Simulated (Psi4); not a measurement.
# Si2H4ClF (SMILES F[SiH]([SiH3])Cl): HF/def2-SVP

What is the vertical singlet–triplet gap of Si2H4ClF at HF/def2-SVP? 

The results are computed with Psi4 1.11.

### Step 1. The molecule

Si2H4ClF: 8 atoms, total charge 0, spin state singlet. SMILES: `F[SiH]([SiH3])Cl`. Geometry: relaxed at PBE0-D4/def2-TZVP.

Bond lengths: F1–Si2 1.597 Å, Si2–Si3 2.339 Å, Si2–Cl4 2.049 Å, Si2–H5 1.481 Å, Si3–H6 1.487 Å, Si3–H7 1.486 Å, Si3–H8 1.485 Å. Some angles: F1–Si2–Si3 109.8°, F1–Si2–Cl4 107.9°, Si3–Si2–Cl4 109.0°, F1–Si2–H5 107.2°, Si3–Si2–H5 115.4°, Cl4–Si2–H5 107.3°, Si2–Si3–H6 110.0°, Si2–Si3–H7 108.3°, Si2–Si3–H8 109.2°, H6–Si3–H7 109.5°.

### Step 2. The energy at HF/def2-SVP

calc.dat

```
memory 1600 MB

molecule {
  0 1
  F     -1.329000     1.796800     0.161200
  Si    -0.382900     0.812800    -0.667700
  Si     0.539000    -0.793000     0.761300
  Cl    -1.534100    -0.130100    -2.075900
  H      0.596600     1.655400    -1.392300
  H      1.355700    -0.131100     1.812300
  H      1.403500    -1.693800    -0.044400
  H     -0.556600    -1.574100     1.389600
  symmetry c1
}

set basis def2-SVP
set puream true
set e_convergence 1e-09
set d_convergence 1e-08
set scf_type pk

E, wfn = energy("scf", return_wfn=True)
```

Launch:

```bash
$ psi4 calc.dat calc.out -n 1
```

calc.out, cut to the lines that bear on the results:

```text
[...]
  Running in c1 symmetry.
[...]
  Nuclear repulsion =  276.204993495700592
[...]
  Multiplicity = 1
[...]
  Nalpha       = 29
  Nbeta        = 29
[...]
    Number of basis functions: 88
[...]
   @RHF iter   1: -1138.76263482755144   -6.53088e-01   3.66532e-03 DIIS/ADIIS
[...]
   @RHF iter  11: -1138.82592593831100   -4.54747e-13   2.80128e-09 DIIS
[...]
    Orbital Energies [Eh]
    ---------------------
    Doubly Occupied:
       1A   -104.795907     2A    -68.842720     3A    -68.766454
       4A    -26.290819     5A    -10.560782     6A     -8.035246
       7A     -8.032748     8A     -8.032661     9A     -6.207625
      10A     -6.141857    11A     -4.319284    12A     -4.317885
      13A     -4.316378    14A     -4.251810    15A     -4.251589
      16A     -4.251565    17A     -1.574618    18A     -1.106308
      19A     -0.787248    20A     -0.733617    21A     -0.683075
      22A     -0.678616    23A     -0.627555    24A     -0.533012
      25A     -0.506111    26A     -0.500536    27A     -0.492574
      28A     -0.476192    29A     -0.415502
[...]
  @RHF Final Energy: -1138.82592593831100
   => Energetics <=
    Nuclear Repulsion Energy =            276.2049934957005917
    One-Electron Energy =               -2129.0012432574894774
    Two-Electron Energy =                 713.9703238234778837
    Total Energy =                      -1138.8259259383110020
[...]
 Multipole Moments:
 ------------------------------------------------------------------------------------
     Multipole            Electronic (a.u.)      Nuclear  (a.u.)        Total (a.u.)
 ------------------------------------------------------------------------------------
 L = 1.  Multiply by 2.5417464519 to convert [e a0] to [Debye]
 Dipole X            :         -5.8131471            6.5030866            0.6899396
 Dipole Y            :          3.4734419           -3.6919599           -0.2185181
 Dipole Z            :         -4.3338650            4.5109509            0.1770859
 Magnitude           :                                                    0.7450679
[...]
```

Run time: 1.7 s. Hardware: 1 thread of AMD EPYC 9R45 (Zen 5), shared host; peak memory 0.3 GiB.

### Step 3. The triplet: energy and forces at UHF/def2-SVP

calc.inp

```
memory 1600 MB

molecule {
  0 3
  F     -2.51144602     3.39545990     0.30462385
  Si    -0.72357613     1.53596939    -1.26177013
  Si     1.01856238    -1.49855282     1.43864850
  Cl    -2.89902885    -0.24585337    -3.92288246
  H      1.12741061     3.12825263    -2.63106568
  H      2.56190171    -0.24774309     3.42475066
  H      2.65223062    -3.20081811    -0.08390384
  H     -1.05182156    -2.97461789     2.62596342
  units bohr
  symmetry c1
}

set globals {
  basis def2-SVP
  reference uhf
  puream true
  e_convergence 1e-09
  d_convergence 1e-08
  scf_type pk
  maxiter 100
}

e, wfn = gradient("hf", return_wfn=True)
oeprop(wfn, "LOWDIN_CHARGES", "MULLIKEN_CHARGES", "MAYER_INDICES", title="HF")
print_variables()
```

Launch:

```bash
$ psi4 calc.inp calc.out -n 1
```

calc.out, cut to the lines that bear on the results:

```text
[...]
  Running in c1 symmetry.
[...]
  Nuclear repulsion =  276.204993575526203
[...]
  Multiplicity = 3
[...]
  Nalpha       = 30
  Nbeta        = 28
[...]
    Number of basis functions: 88
[...]
   @UHF iter   1: -1138.49567586627495   -3.86129e-01   3.84509e-03 DIIS/ADIIS
[...]
   @UHF iter  24: -1138.58795009753703   -1.09139e-11   7.10886e-09 DIIS
[...]
   @S^2 Observed:                2.009121849E+00
[...]
  @UHF Final Energy: -1138.58795009753703
   => Energetics <=
    Nuclear Repulsion Energy =            276.2049935755262027
    One-Electron Energy =               -2127.8112673305022327
    Two-Electron Energy =                 713.0183236574389412
    Total Energy =                      -1138.5879500975370320
  UHF NO Occupations:
  HONO-2 :   28  A 1.9979779
  HONO-1 :   29  A 1.0000000
[...]
 Multipole Moments:
 ------------------------------------------------------------------------------------
     Multipole            Electronic (a.u.)      Nuclear  (a.u.)        Total (a.u.)
 ------------------------------------------------------------------------------------
 L = 1.  Multiply by 2.5417464519 to convert [e a0] to [Debye]
 Dipole X            :         -5.7495431            6.5030866            0.7535435
 Dipole Y            :          3.2804834           -3.6919599           -0.4114765
 Dipole Z            :         -4.2556149            4.5109509            0.2553360
 Magnitude           :                                                    0.8957328
[...]
  -Total Gradient:
     Atom            X                  Y                   Z
    ------   -----------------  -----------------  -----------------
       1        0.010672039950    -0.008156199854    -0.000533503145
       2       -0.009899966816    -0.012274370514     0.029969908934
       3       -0.005221380614     0.013761978634    -0.022595391124
       4        0.010380299403     0.004716151425    -0.004735767370
       5       -0.001172505694    -0.004648707094    -0.013798838726
       6       -0.002648294455    -0.004040185756     0.007014116115
       7       -0.003106757479     0.007382368615    -0.000933172102
       8        0.000996565693     0.003258964545     0.005612647414
[...]
```

Run time: 4.2 s. Hardware: 1 thread of AMD EPYC 9R45 (Zen 5), shared host; peak memory 0.3 GiB.

### Step 4. Summary of results

Level: HF/def2-SVP.

```
                                        quantity           value
                           singlet: total energy  -1138.82593 Eh
                          singlet: dipole moment          1.89 D
                            singlet: HOMO energy       -11.31 eV
                            singlet: LUMO energy         3.11 eV
                          singlet: HOMO–LUMO gap        14.42 eV
                           triplet: total energy  -1138.58795 Eh
                          triplet: dipole moment          2.28 D
     triplet: HOMO energy (highest over α and β)        -4.68 eV
      triplet: LUMO energy (lowest over α and β)        -2.73 eV
                                   triplet: ⟨S²⟩           2.009
               triplet: largest force on an atom      1.741 eV/Å
vertical energy of the triplet above the singlet        6.476 eV
```

At this shape the triplet lies 6.48 eV (625 kJ/mol) above the singlet. Mulliken charges (triplet) run from -0.41 on F1 to +0.71 on Si2; they depend strongly on the basis.
